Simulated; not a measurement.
# RbAg2: from a guess to a relaxed structure, part 2 of 3

Where does this trial cell of RbAg2 go when cell and atoms are let free?

DFT PBE, scalar-relativistic, plane waves, PAW. Earlier steps stand in the parts before.

## Step 3: Rough relaxation on the coarse mesh

input.yaml

```yaml
crystal:
  lattice:
    - [0.0, 3.38163639, 3.38163639]
    - [3.38163639, 0.0, 3.38163639]
    - [3.38163639, 3.38163639, 0.0]
  atoms:
    - { symbol: Rb, position: [0.0, 0.0, 0.0] }
    - { symbol: Ag, position: [0.25, 0.25, 0.25] }
    - { symbol: Ag, position: [0.5, 0.5, 0.5] }
basis:
  ecutwfc: 420
kpoints:
  mp_grid: { grid: [4, 4, 4] }
hamiltonian:
  xc: pbe
scf:
  occupations: { method: gaussian, width: 0.1 }
  lower_state_search: "off"
output:
  forces: true
  stress: true
  eigenvalues: true
relax:
  adjacent_minimum: "off"
  f_tol: 0.04
  max_steps: 70
  cell: { stress_tol: 0.4 }
```

Launch:

```bash
$ dft run input.yaml --threads 1 --pin off --max-ram 2048MiB --backend cpu --events-out ev --progress --plain --runs-dir out
```

The log of the run:

```text
Warning: RAYON_NUM_THREADS=1 ignored (pool sized by the plan → 1); use --threads N
Engine: dft, aarch64-unknown-linux-gnu
Pseudopotentials: kind: paw
Pseudopotential: Rb, paw, valence charge 9, recommended cutoff 420 eV (normal), Rb.paw
Pseudopotential: Ag, paw, valence charge 19, recommended cutoff 420 eV (normal), Ag.paw
Functional definition: PBE
  parameter kappa = 0.804
  parameter beta = 0.06672455060314922
  exchange = pbe_x(kappa = kappa, mu = beta*pi^2/3)
  correlation = pbe_c(beta = beta)
Crystal: 3 atoms, lattice volume = 77.341 Å³
Basis set: ecut = 420 eV, 1459 PW (Γ), exchange–correlation on 64×64×64 points (8 copies of the dense FFT grid, shifted against one another)
Bands: 29, of which v1, the nominal top of the filled ones, is band 24 counted from 1 (23 counted from 0)
Symmetry: 24 space group operations
Space group: F-43m (ITA 216), of the structure as read, at distance tolerance 4.3e-5 Å
k-points: 8 of 64 (time reversal used)
Non-local potential: Rb, projectors of the file, l = 0: 3, l = 1: 2, l = 2: 2
Non-local potential: Ag, projectors of the file, l = 0: 3, l = 1: 2, l = 2: 2, l = 3: 1
PAW form: soft (Blöchl's): semilocal exchange-correlation on the pseudo side does not see the compensation charge
PAW one-centre angular grid: Rb, 110 points (default); XC on 64 Gauss nodes
PAW one-centre angular grid: Ag, 590 points (default); XC on 64 Gauss nodes
Initial density: superposition of atomic densities (neutral atoms: chi_scale 0, normalization atom), corrected by the library's trained network
Initial wavefunctions: pseudopotential atomic-orbital guess
Functional: x = pbe(κ = 0.804, μ = 0.2195149727645171), c = pbe(β = 0.06672455060314922)
SCF iter   1: F=—  HF=-18446.794173 eV  |F-HF|=—  |Δ(HF+E_count)|=         —  Δρ=1.58e-3  dr2=2.20e-3  ethr=1.77e-3  ⟨swp⟩=6.2  Hψ=1017  notcnv=0
preconditioner: auto → LDOS  [insulator: Δε(μ)=0.546 eV  Ē_g=9.822 eV  σ=0.100 eV  W_gap=0.79  n_scr=14 (ndim 8)  ℏωp=22.7 eV  f_vac=0.089  D(μ)=3.04/eV (n_scr^D=26)  ε∞_Penn≈6.4  β→1.0]
SCF iter   2: F=—  HF=-18446.795270 eV  |F-HF|=—  |Δ(HF+E_count)|=   1.10e-3  Δρ=1.12e-3  dr2=1.15e-3  ethr=4.67e-6  ⟨swp⟩=2.8  Hψ=507  notcnv=0
SCF iter   3: F=—  HF=-18446.795123 eV  |F-HF|=—  |Δ(HF+E_count)|=   1.47e-4  Δρ=8.77e-4  dr2=5.37e-4  ethr=2.45e-6  ⟨swp⟩=2.0  Hψ=401  notcnv=0
SCF iter   4: F=—  HF=-18446.794995 eV  |F-HF|=—  |Δ(HF+E_count)|=   1.28e-4  Δρ=2.13e-4  dr2=6.39e-5  ethr=1.14e-6  ⟨swp⟩=2.0  Hψ=303  notcnv=0
SCF iter   5: F=—  HF=-18446.794987 eV  |F-HF|=—  |Δ(HF+E_count)|=   7.77e-6  Δρ=8.45e-5  dr2=7.09e-6  ethr=1.36e-7  ⟨swp⟩=2.0  Hψ=335  notcnv=0
SCF iter   6: F=—  HF=-18446.794986 eV  |F-HF|=—  |Δ(HF+E_count)|=   1.28e-6  Δρ=3.57e-5  dr2=1.25e-6  ethr=1.51e-8  ⟨swp⟩=2.0  Hψ=332  notcnv=0
SCF iter   7: F=—  HF=-18446.794986 eV  |F-HF|=—  |Δ(HF+E_count)|=   2.35e-7  Δρ=1.11e-5  dr2=1.54e-7  ethr=2.67e-9  ⟨swp⟩=2.0  Hψ=312  notcnv=0
SCF iter   8: F=-18446.794986 eV  HF=-18446.794986 eV  |F-HF|=1.26e-8  |Δ(HF+E_count)|=   1.20e-8  Δρ=3.43e-6  dr2=1.82e-8  ethr=2.13e-10  ⟨swp⟩=8.1  Hψ=987  notcnv=0
SCF 1 converged in 8 iterations: F = -18446.794986 eV  dr2 = 1.82e-8
relax step   1: F+E_penalty+E_count = -18446.79498575 eV  Δ(F+E_penalty+E_count) = +0.000e0 eV  max|allowed force component| = 3.026e-16 eV/Å  Δτ_max = 0.0000 Å  P = +10.329 GPa  Ω = 77.341 Å³  (8 SCF iters, dr2 threshold 1.00e-7 eV, accepted)
Crystal: 3 atoms, lattice volume = 89.213 Å³
Basis set: ecut = 420 eV, 1807 PW (Γ), exchange–correlation on 64×64×64 points (8 copies of the dense FFT grid, shifted against one another)
Initial density: handed on by an earlier stage of this run
Initial wavefunctions: those handed on with the density
iter 1 solved again at ethr=2.33e-4 eV; its pass at ethr=3.10e-3 eV (dr2=1.09e-1 eV) is discarded
SCF iter   1: F=—  HF=-18447.323950 eV  |F-HF|=—  |Δ(HF+E_count)|=         —  Δρ=9.18e-3  dr2=1.15e-1  ethr=2.33e-4  ⟨swp⟩=1.0  Hψ=1220  notcnv=0
preconditioner: auto → LDOS  [insulator: Δε(μ)=0.546 eV  Ē_g=9.512 eV  σ=0.100 eV  W_gap=0.79  n_scr=14 (ndim 8)  ℏωp=21.2 eV  f_vac=0.117  D(μ)=3.04/eV (n_scr^D=14)  ε∞_Penn≈6.0  β→1.0]
SCF iter   2: F=—  HF=-18447.322566 eV  |F-HF|=—  |Δ(HF+E_count)|=   1.38e-3  Δρ=1.40e-2  dr2=1.36e-1  ethr=2.33e-4  ⟨swp⟩=2.0  Hψ=456  notcnv=0
SCF iter   3: F=—  HF=-18447.291140 eV  |F-HF|=—  |Δ(HF+E_count)|=   3.14e-2  Δρ=2.92e-3  dr2=5.16e-3  ethr=2.33e-4  ⟨swp⟩=2.0  Hψ=419  notcnv=0  defer=11
SCF iter   4: F=—  HF=-18447.291430 eV  |F-HF|=—  |Δ(HF+E_count)|=   2.90e-4  Δρ=4.56e-4  dr2=2.74e-4  ethr=1.10e-5  ⟨swp⟩=2.0  Hψ=359  notcnv=0  defer=11
SCF iter   5: F=—  HF=-18447.291498 eV  |F-HF|=—  |Δ(HF+E_count)|=   6.87e-5  Δρ=4.15e-4  dr2=1.30e-4  ethr=5.84e-7  ⟨swp⟩=2.0  Hψ=397  notcnv=0  defer=11
SCF iter   6: F=—  HF=-18447.291463 eV  |F-HF|=—  |Δ(HF+E_count)|=   3.52e-5  Δρ=1.02e-4  dr2=7.21e-6  ethr=2.77e-7  ⟨swp⟩=2.8  Hψ=386  notcnv=0  defer=11
SCF iter   7: F=—  HF=-18447.291472 eV  |F-HF|=—  |Δ(HF+E_count)|=   8.66e-6  Δρ=2.70e-5  dr2=5.38e-7  ethr=1.53e-8  ⟨swp⟩=2.0  Hψ=344  notcnv=0  defer=11
SCF iter   8: F=-18447.291472 eV  HF=-18447.291472 eV  |F-HF|=2.32e-9  |Δ(HF+E_count)|=   1.28e-7  Δρ=2.71e-6  dr2=7.88e-9  ethr=6.38e-10  ⟨swp⟩=8.8  Hψ=955  notcnv=0
SCF 2 converged in 8 iterations: F = -18447.291472 eV  dr2 = 7.88e-9
relax step   2: F+E_penalty+E_count = -18447.29147194 eV  Δ(F+E_penalty+E_count) = -4.965e-1 eV  max|allowed force component| = 1.711e-16 eV/Å  Δτ_max = 0.0000 Å  P = +3.912 GPa  Ω = 89.213 Å³  energy of the carried Pulay correction = -2.195e-3 eV  (8 SCF iters, dr2 threshold 3.00e-7 eV, accepted)
Crystal: 3 atoms, lattice volume = 98.395 Å³
Basis set: ecut = 420 eV, 1917 PW (Γ), exchange–correlation on 64×64×64 points (8 copies of the dense FFT grid, shifted against one another)
iter 1 solved again at ethr=1.02e-4 eV; its pass at ethr=3.10e-3 eV (dr2=4.79e-2 eV) is discarded
SCF iter   1: F=—  HF=-18447.446084 eV  |F-HF|=—  |Δ(HF+E_count)|=         —  Δρ=5.75e-3  dr2=5.19e-2  ethr=1.02e-4  ⟨swp⟩=1.0  Hψ=1133  notcnv=0
preconditioner: auto → LDOS  [insulator: Δε(μ)=0.529 eV  Ē_g=9.171 eV  σ=0.100 eV  W_gap=0.79  n_scr=14 (ndim 8)  ℏωp=20.2 eV  f_vac=0.142  D(μ)=3.04/eV (n_scr^D=14)  ε∞_Penn≈5.8  β→1.0]
SCF iter   2: F=—  HF=-18447.445113 eV  |F-HF|=—  |Δ(HF+E_count)|=   9.71e-4  Δρ=8.70e-3  dr2=5.86e-2  ethr=1.02e-4  ⟨swp⟩=2.0  Hψ=456  notcnv=0
SCF iter   3: F=—  HF=-18447.431096 eV  |F-HF|=—  |Δ(HF+E_count)|=   1.40e-2  Δρ=1.66e-3  dr2=2.02e-3  ethr=1.02e-4  ⟨swp⟩=2.0  Hψ=378  notcnv=0
SCF iter   4: F=—  HF=-18447.431052 eV  |F-HF|=—  |Δ(HF+E_count)|=   4.40e-5  Δρ=3.06e-4  dr2=1.28e-4  ethr=4.30e-6  ⟨swp⟩=2.0  Hψ=323  notcnv=0
SCF iter   5: F=—  HF=-18447.431021 eV  |F-HF|=—  |Δ(HF+E_count)|=   3.16e-5  Δρ=2.46e-4  dr2=5.20e-5  ethr=2.73e-7  ⟨swp⟩=2.0  Hψ=401  notcnv=0
SCF iter   6: F=—  HF=-18447.431008 eV  |F-HF|=—  |Δ(HF+E_count)|=   1.25e-5  Δρ=6.63e-5  dr2=3.40e-6  ethr=1.11e-7  ⟨swp⟩=2.5  Hψ=375  notcnv=0
SCF iter   7: F=-18447.431011 eV  HF=-18447.431011 eV  |F-HF|=4.30e-8  |Δ(HF+E_count)|=   3.12e-6  Δρ=1.84e-5  dr2=2.82e-7  ethr=6.38e-10  ⟨swp⟩=7.1  Hψ=1165  notcnv=0
SCF 3 converged in 7 iterations: F = -18447.431011 eV  dr2 = 2.82e-7
relax step   3: F+E_penalty+E_count = -18447.43101114 eV  Δ(F+E_penalty+E_count) = -1.395e-1 eV  max|allowed force component| = 1.116e-16 eV/Å  Δτ_max = 0.0000 Å  P = +1.213 GPa  Ω = 98.395 Å³  energy of the carried Pulay correction = -3.691e-3 eV  (7 SCF iters, dr2 threshold 3.00e-7 eV, accepted)
Crystal: 3 atoms, lattice volume = 103.160 Å³
Basis set: ecut = 420 eV, 1989 PW (Γ), exchange–correlation on 64×64×64 points (8 copies of the dense FFT grid, shifted against one another)
iter 1 solved again at ethr=2.23e-5 eV; its pass at ethr=3.10e-3 eV (dr2=1.05e-2 eV) is discarded
SCF iter   1: F=—  HF=-18447.453843 eV  |F-HF|=—  |Δ(HF+E_count)|=         —  Δρ=2.60e-3  dr2=1.14e-2  ethr=2.23e-5  ⟨swp⟩=1.1  Hψ=1108  notcnv=0
preconditioner: auto → LDOS  [insulator: Δε(μ)=0.519 eV  Ē_g=8.984 eV  σ=0.100 eV  W_gap=0.79  n_scr=26 (ndim 8)  ℏωp=19.7 eV  f_vac=0.153  D(μ)=3.04/eV (n_scr^D=14)  ε∞_Penn≈5.8  β→1.0]
SCF iter   2: F=—  HF=-18447.453523 eV  |F-HF|=—  |Δ(HF+E_count)|=   3.20e-4  Δρ=3.91e-3  dr2=1.26e-2  ethr=2.23e-5  ⟨swp⟩=2.2  Hψ=412  notcnv=0
SCF iter   3: F=—  HF=-18447.450493 eV  |F-HF|=—  |Δ(HF+E_count)|=   3.03e-3  Δρ=6.92e-4  dr2=4.09e-4  ethr=2.23e-5  ⟨swp⟩=2.0  Hψ=337  notcnv=0
SCF iter   4: F=—  HF=-18447.450558 eV  |F-HF|=—  |Δ(HF+E_count)|=   6.54e-5  Δρ=1.33e-4  dr2=3.03e-5  ethr=8.69e-7  ⟨swp⟩=2.0  Hψ=358  notcnv=0
SCF iter   5: F=—  HF=-18447.450551 eV  |F-HF|=—  |Δ(HF+E_count)|=   7.43e-6  Δρ=7.01e-5  dr2=4.74e-6  ethr=6.45e-8  ⟨swp⟩=2.4  Hψ=368  notcnv=0
SCF iter   6: F=—  HF=-18447.450550 eV  |F-HF|=—  |Δ(HF+E_count)|=   4.96e-7  Δρ=3.00e-5  dr2=6.67e-7  ethr=1.01e-8  ⟨swp⟩=2.0  Hψ=373  notcnv=0
SCF iter   7: F=-18447.450551 eV  HF=-18447.450551 eV  |F-HF|=2.69e-10  |Δ(HF+E_count)|=   3.89e-7  Δρ=6.52e-6  dr2=5.38e-8  ethr=6.38e-10  ⟨swp⟩=6.9  Hψ=963  notcnv=0
SCF 4 converged in 7 iterations: F = -18447.450551 eV  dr2 = 5.38e-8
relax step   4: F+E_penalty+E_count = -18447.45055063 eV  Δ(F+E_penalty+E_count) = -1.954e-2 eV  max|allowed force component| = 1.178e-16 eV/Å  Δτ_max = 0.0000 Å  P = +0.177 GPa  Ω = 103.160 Å³  energy of the carried Pulay correction = -4.409e-3 eV  (7 SCF iters, dr2 threshold 3.00e-7 eV, accepted)
Basis set: ecut = 420 eV, 1989 PW (Γ), exchange–correlation on 72×72×72 points (8 copies of the dense FFT grid, shifted against one another)
Initial wavefunctions: pseudopotential atomic-orbital guess (no wavefunctions were taken with the density)
iter 1 solved again at ethr=2.38e-7 eV; its pass at ethr=3.10e-3 eV (dr2=1.12e-4 eV) is discarded
SCF iter   1: F=—  HF=-18447.453356 eV  |F-HF|=—  |Δ(HF+E_count)|=         —  Δρ=7.49e-4  dr2=4.39e-5  ethr=2.38e-7  ⟨swp⟩=3.9  Hψ=1629  notcnv=0
preconditioner: auto → LDOS  [insulator: Δε(μ)=0.519 eV  Ē_g=8.933 eV  σ=0.100 eV  W_gap=0.79  n_scr=26 (ndim 8)  ℏωp=19.7 eV  f_vac=0.148  D(μ)=3.04/eV (n_scr^D=14)  ε∞_Penn≈5.9  β→1.0]
SCF iter   2: F=—  HF=-18447.460240 eV  |F-HF|=—  |Δ(HF+E_count)|=   6.88e-3  Δρ=3.55e-4  dr2=1.13e-4  ethr=9.33e-8  ⟨swp⟩=2.1  Hψ=421  notcnv=0
SCF iter   3: F=—  HF=-18447.460212 eV  |F-HF|=—  |Δ(HF+E_count)|=   2.83e-5  Δρ=1.13e-4  dr2=1.03e-5  ethr=9.33e-8  ⟨swp⟩=2.0  Hψ=420  notcnv=0
SCF iter   4: F=—  HF=-18447.460158 eV  |F-HF|=—  |Δ(HF+E_count)|=   5.35e-5  Δρ=1.59e-5  dr2=2.59e-7  ethr=2.19e-8  ⟨swp⟩=2.0  Hψ=320  notcnv=0
SCF iter   5: F=—  HF=-18447.460190 eV  |F-HF|=—  |Δ(HF+E_count)|=   3.15e-5  Δρ=9.29e-6  dr2=7.60e-8  ethr=5.51e-10  ⟨swp⟩=2.0  Hψ=412  notcnv=0
SCF iter   6: F=—  HF=-18447.460190 eV  |F-HF|=—  |Δ(HF+E_count)|=   2.42e-8  Δρ=1.57e-6  dr2=3.57e-9  ethr=1.62e-10  ⟨swp⟩=2.0  Hψ=415  notcnv=0
SCF iter   7: F=-18447.460190 eV  HF=-18447.460190 eV  |F-HF|=6.04e-10  |Δ(HF+E_count)|=   9.22e-9  Δρ=4.78e-7  dr2=3.06e-10  ethr=4.09e-12  ⟨swp⟩=4.8  Hψ=743  notcnv=0
SCF 5 converged in 7 iterations: F = -18447.460190 eV  dr2 = 3.06e-10
relax step   5: F+E_penalty+E_count = -18447.46018995 eV  Δ(F+E_penalty+E_count) = -9.639e-3 eV  max|allowed force component| = 1.218e-16 eV/Å  Δτ_max = 0.0000 Å  P = +0.415 GPa  Ω = 103.160 Å³  stress off target by 4.15e-1 GPa  SCF on the basis re-selected at this cell (its energy is not comparable with the rows above)  (7 SCF iters)
basis re-selected at this cell: Δ(F+E_penalty+E_count) = -9.639e-3 eV, ΔP = +0.238 GPa vs the last step (what re-selecting the basis moved, of the pressure what is left beyond the Pulay correction that the steps carried, after the strain that the cell walked since its last selection, with what the two solves' SCF thresholds leave and, on support functions, any second-order correction that the steps lacked; it is no measure of the basis error at this ecutwfc). The dense FFT grid was sized anew with the basis: this SCF ran on 36×36×36 points, the steps before it on 32×32×32, so part of this shift can come from that change (see relax.cell in the input reference). This SCF's stress stands 4.15e-1 GPa from its target on what of the cell is left free (relax.cell.stress_tol is 4.00e-1 GPa) and its largest allowed force component is 1.22e-16 eV/Å (relax.f_tol is 4.00e-2 eV/Å): not within both, so this SCF does not close the relaxation
Crystal: 3 atoms, lattice volume = 105.186 Å³
Basis set: ecut = 420 eV, 2085 PW (Γ), exchange–correlation on 72×72×72 points (8 copies of the dense FFT grid, shifted against one another)
iter 1 solved again at ethr=3.80e-6 eV; its pass at ethr=3.10e-3 eV (dr2=1.79e-3 eV) is discarded
SCF iter   1: F=—  HF=-18447.463725 eV  |F-HF|=—  |Δ(HF+E_count)|=         —  Δρ=1.07e-3  dr2=1.97e-3  ethr=3.80e-6  ⟨swp⟩=1.6  Hψ=1135  notcnv=0
preconditioner: auto → LDOS  [insulator: Δε(μ)=0.514 eV  Ē_g=8.901 eV  σ=0.100 eV  W_gap=0.79  n_scr=26 (ndim 8)  ℏωp=19.5 eV  f_vac=0.150  D(μ)=3.04/eV (n_scr^D=14)  ε∞_Penn≈5.8  β→1.0]
SCF iter   2: F=—  HF=-18447.463915 eV  |F-HF|=—  |Δ(HF+E_count)|=   1.89e-4  Δρ=1.82e-3  dr2=2.86e-3  ethr=3.80e-6  ⟨swp⟩=2.1  Hψ=420  notcnv=0
SCF iter   3: F=—  HF=-18447.463184 eV  |F-HF|=—  |Δ(HF+E_count)|=   7.30e-4  Δρ=4.85e-4  dr2=1.87e-4  ethr=3.80e-6  ⟨swp⟩=2.0  Hψ=322  notcnv=0
SCF iter   4: F=—  HF=-18447.463151 eV  |F-HF|=—  |Δ(HF+E_count)|=   3.36e-5  Δρ=4.99e-5  dr2=5.10e-6  ethr=3.99e-7  ⟨swp⟩=2.0  Hψ=324  notcnv=0
SCF iter   5: F=—  HF=-18447.463151 eV  |F-HF|=—  |Δ(HF+E_count)|=   1.41e-8  Δρ=4.32e-5  dr2=1.49e-6  ethr=1.08e-8  ⟨swp⟩=2.0  Hψ=420  notcnv=0
SCF iter   6: F=-18447.463150 eV  HF=-18447.463150 eV  |F-HF|=8.21e-8  |Δ(HF+E_count)|=   3.61e-7  Δρ=1.26e-5  dr2=1.99e-7  ethr=6.38e-10  ⟨swp⟩=3.9  Hψ=1066  notcnv=0
SCF 6 converged in 6 iterations: F = -18447.463150 eV  dr2 = 1.99e-7
relax step   6: F+E_penalty+E_count = -18447.46315008 eV  Δ(F+E_penalty+E_count) = -2.960e-3 eV  max|allowed force component| = 1.338e-16 eV/Å  Δτ_max = 0.0000 Å  P = +0.108 GPa  Ω = 105.186 Å³  energy of the carried Pulay correction = -3.097e-4 eV  (6 SCF iters, dr2 threshold 3.00e-7 eV, accepted)
iter 1 solved again at ethr=7.64e-8 eV; its pass at ethr=3.10e-3 eV (dr2=3.59e-5 eV) is discarded
SCF iter   1: F=—  HF=-18447.463486 eV  |F-HF|=—  |Δ(HF+E_count)|=         —  Δρ=3.97e-5  dr2=4.25e-7  ethr=7.64e-8  ⟨swp⟩=4.6  Hψ=1712  notcnv=0
preconditioner: auto → LDOS  [insulator: Δε(μ)=0.515 eV  Ē_g=8.879 eV  σ=0.100 eV  W_gap=0.79  n_scr=26 (ndim 8)  ℏωp=19.5 eV  f_vac=0.150  D(μ)=3.04/eV (n_scr^D=14)  ε∞_Penn≈5.8  β→1.0]
SCF iter   2: F=—  HF=-18447.463486 eV  |F-HF|=—  |Δ(HF+E_count)|=   2.57e-7  Δρ=2.01e-5  dr2=3.04e-7  ethr=9.04e-10  ⟨swp⟩=2.0  Hψ=420  notcnv=0
SCF iter   3: F=—  HF=-18447.463485 eV  |F-HF|=—  |Δ(HF+E_count)|=   6.34e-8  Δρ=1.09e-5  dr2=1.25e-7  ethr=6.47e-10  ⟨swp⟩=2.0  Hψ=419  notcnv=0
SCF iter   4: F=—  HF=-18447.463485 eV  |F-HF|=—  |Δ(HF+E_count)|=   2.00e-8  Δρ=4.83e-6  dr2=2.84e-8  ethr=2.65e-10  ⟨swp⟩=2.0  Hψ=270  notcnv=0
SCF iter   5: F=—  HF=-18447.463485 eV  |F-HF|=—  |Δ(HF+E_count)|=   4.55e-9  Δρ=2.19e-6  dr2=4.23e-9  ethr=6.05e-11  ⟨swp⟩=2.0  Hψ=324  notcnv=0
SCF iter   6: F=-18447.463485 eV  HF=-18447.463485 eV  |F-HF|=2.55e-11  |Δ(HF+E_count)|=   1.23e-9  Δρ=3.96e-7  dr2=2.23e-10  ethr=4.09e-12  ⟨swp⟩=4.2  Hψ=763  notcnv=0
SCF 7 converged in 6 iterations: F = -18447.463485 eV  dr2 = 2.23e-10
relax step   7: F+E_penalty+E_count = -18447.46348546 eV  Δ(F+E_penalty+E_count) = -3.354e-4 eV  max|allowed force component| = 1.264e-16 eV/Å  Δτ_max = 0.0000 Å  P = +0.106 GPa  Ω = 105.186 Å³  stress off target by 1.06e-1 GPa  SCF on the basis re-selected at this cell (its energy is not comparable with the rows above)  (6 SCF iters)
basis re-selected at this cell: Δ(F+E_penalty+E_count) = -3.354e-4 eV, ΔP = -0.003 GPa vs the last step (what re-selecting the basis moved, of the pressure what is left beyond the Pulay correction that the steps carried, after the strain that the cell walked since its last selection, with what the two solves' SCF thresholds leave and, on support functions, any second-order correction that the steps lacked; it is no measure of the basis error at this ecutwfc). This SCF's stress stands 1.06e-1 GPa from its target on what of the cell is left free (relax.cell.stress_tol is 4.00e-1 GPa) and its largest allowed force component is 1.26e-16 eV/Å (relax.f_tol is 4.00e-2 eV/Å): within both
SCF converged after 6 iterations
Free energy (F): -18447.463485 eV
Harris-Foulkes:  -18447.463485 eV  (|F-HF|=2.55e-11)
Internal energy: -18447.448273 eV  (E = F + TS)
E sigma→0 (E₀):  -18447.455879 eV
Entropy (-TS):   -0.015213 eV (-5.071 meV/atom)
Fermi energy:    6.371282 eV
--- Per-component energies (eV) ---
  E_band       = -915.940646
  E_kinetic    = 1249.577128
  E_local      = -7755.668130  (includes V_loc(G=0)·N_el)
  E_nonlocal   = 335.101123
  E_hartree    = 3362.260384
  E_xc         = -498.261647
  E_vxc        = -603.568713  (∫ρ·V_xc dr)
  E_paw        = -10425.063637  (= ΣΔE_a)
  E_vpaw       = -865.903170  (= ΣTr[D̂ρ^β])
  E_aug_tail   = 0.000632  (compensation charges beyond the density's cutoff)
  E_ewald      = -4715.394124
  E_smearing   = -0.015213  (= −TS)
  E_closure    = 0.000000  (closes the sum)
  Σ components = -18447.463485   (vs F -18447.463485, Δ=0.00e0)
--- Forces (eV/Å), atoms counted from 1 ---
  atom   1  Rb    -0.00000000     0.00000000     0.00000000
  atom   2  Ag     0.00000000    -0.00000000    -0.00000000
  atom   3  Ag    -0.00000000     0.00000000     0.00000000
  max |Σ_I F_I| component: 9.25e-17 eV/Å
--- Stress (GPa, compression-positive) ---
        0.105602       0.000000       0.000000
        0.000000       0.105602       0.000000
        0.000000       0.000000       0.105602
  P = ⅓ Tr σ = 0.1056 GPa (1.056 kbar)
--- Band table (eV; the first three rows and the last of 8) ---
  k-point 0: bands = ["-84.9008", "-84.6496", "-48.3930", "-48.3930", "-48.3930", "-48.1407", "-48.1407", "-48.1407", "-20.4969", "-4.6621", "-4.6621", "-4.6621", "2.4574", "2.4574", "2.5627", "2.5627", "2.5627", "2.7759", "3.0644", "3.0644", "3.0644", "3.2177", "3.2177", "10.0347", "10.0347", "10.0347", "10.9332", "11.8221", "11.8221"]
  k-point 1: bands = ["-84.9008", "-84.6496", "-48.3930", "-48.3930", "-48.3930", "-48.1408", "-48.1407", "-48.1407", "-20.4955", "-4.7081", "-4.6677", "-4.6677", "2.4902", "2.4902", "2.5038", "2.5655", "2.5655", "2.9411", "3.0692", "3.0692", "3.2281", "3.2281", "3.5268", "7.7307", "9.5525", "9.5525", "10.8543", "11.7068", "11.7068"]
  k-point 2: bands = ["-84.9008", "-84.6496", "-48.3930", "-48.3930", "-48.3930", "-48.1408", "-48.1407", "-48.1407", "-20.4941", "-4.7518", "-4.6733", "-4.6733", "2.4754", "2.4791", "2.4791", "2.6164", "2.6164", "2.9078", "3.0847", "3.0847", "3.2260", "3.2260", "4.8116", "5.7934", "9.0947", "9.0947", "10.8400", "12.4469", "12.5606"]
  k-point 7: bands = ["-84.9008", "-84.6496", "-48.3931", "-48.3931", "-48.3929", "-48.1409", "-48.1407", "-48.1407", "-20.4933", "-4.7219", "-4.7058", "-4.6884", "2.3934", "2.4357", "2.5045", "2.6496", "2.6530", "2.9088", "2.9372", "3.0116", "3.2983", "3.3106", "5.6694", "5.8150", "7.9132", "8.2767", "11.3033", "12.1369", "12.6839"]
--- Relaxed structure (5 steps of the walk, 5 accepted, 2 SCFs on fresh bases) ---
  F+E_penalty+E_count = -18447.46348546 eV   max|allowed force component| = 1.264e-16 eV/Å   (the final SCF, on the basis selected at the relaxed cell)
  cell:  # Å, volume = 105.1858 Å³
    - [3.9234364653296036e-33, 3.7466431279759735, 3.7466431279759735]
    - [3.7466431279759735, -1.7579033513489784e-33, 3.7466431279759735]
    - [3.7466431279759735, 3.7466431279759735, -1.9107645123358462e-33]
  atoms:
    - { symbol: Rb, position: [5.6616424331474344e-34, -6.642492816256455e-34, -1.3322558530252973e-33] }
    - { symbol: Ag, position: [0.25, 0.25, 0.25] }
    - { symbol: Ag, position: [0.5, 0.5, 0.5] }
```

Run time: 16 s. Hardware: 1 thread of Arm Neoverse V1, shared host; peak memory 0.33 GiB.

Relaxation path:

```csv
step,E - E(step 1) (eV/cell),largest force component (eV/Å),pressure (GPa),volume (Å³)
1,0.0000,0.0000,10.33,77.34
2,-0.4965,0.0000,3.91,89.21
3,-0.6360,0.0000,1.21,98.39
4,-0.6556,0.0000,0.18,103.16
5,-0.6652,0.0000,0.42,103.16
6,-0.6682,0.0000,0.11,105.19
7,-0.6685,0.0000,0.11,105.19
```

Step 1 is the start. Steps 5, 7 each repeat the geometry before them on a plane-wave basis chosen anew, so the energy can jump there without any move.

Lengths and angles in the start's conventional setting:

|  | before | after | change |
| --- | --- | --- | --- |
| a (Å) | 6.763 | 7.493 | +10.8 % |
| b (Å) | 6.763 | 7.493 | +10.8 % |
| c (Å) | 6.763 | 7.493 | +10.8 % |
| volume (Å³/atom) | 25.78 | 35.06 | +36.0 % |
| shortest distance (Å) | 2.929 | 3.245 | +10.8 % |
| space group (0.01 Å) | F-43m | F-43m | same |

The run keeps the 24 symmetry operations of the start, so it could not have lowered the symmetry.

(Part 2 of 3 ends here.)
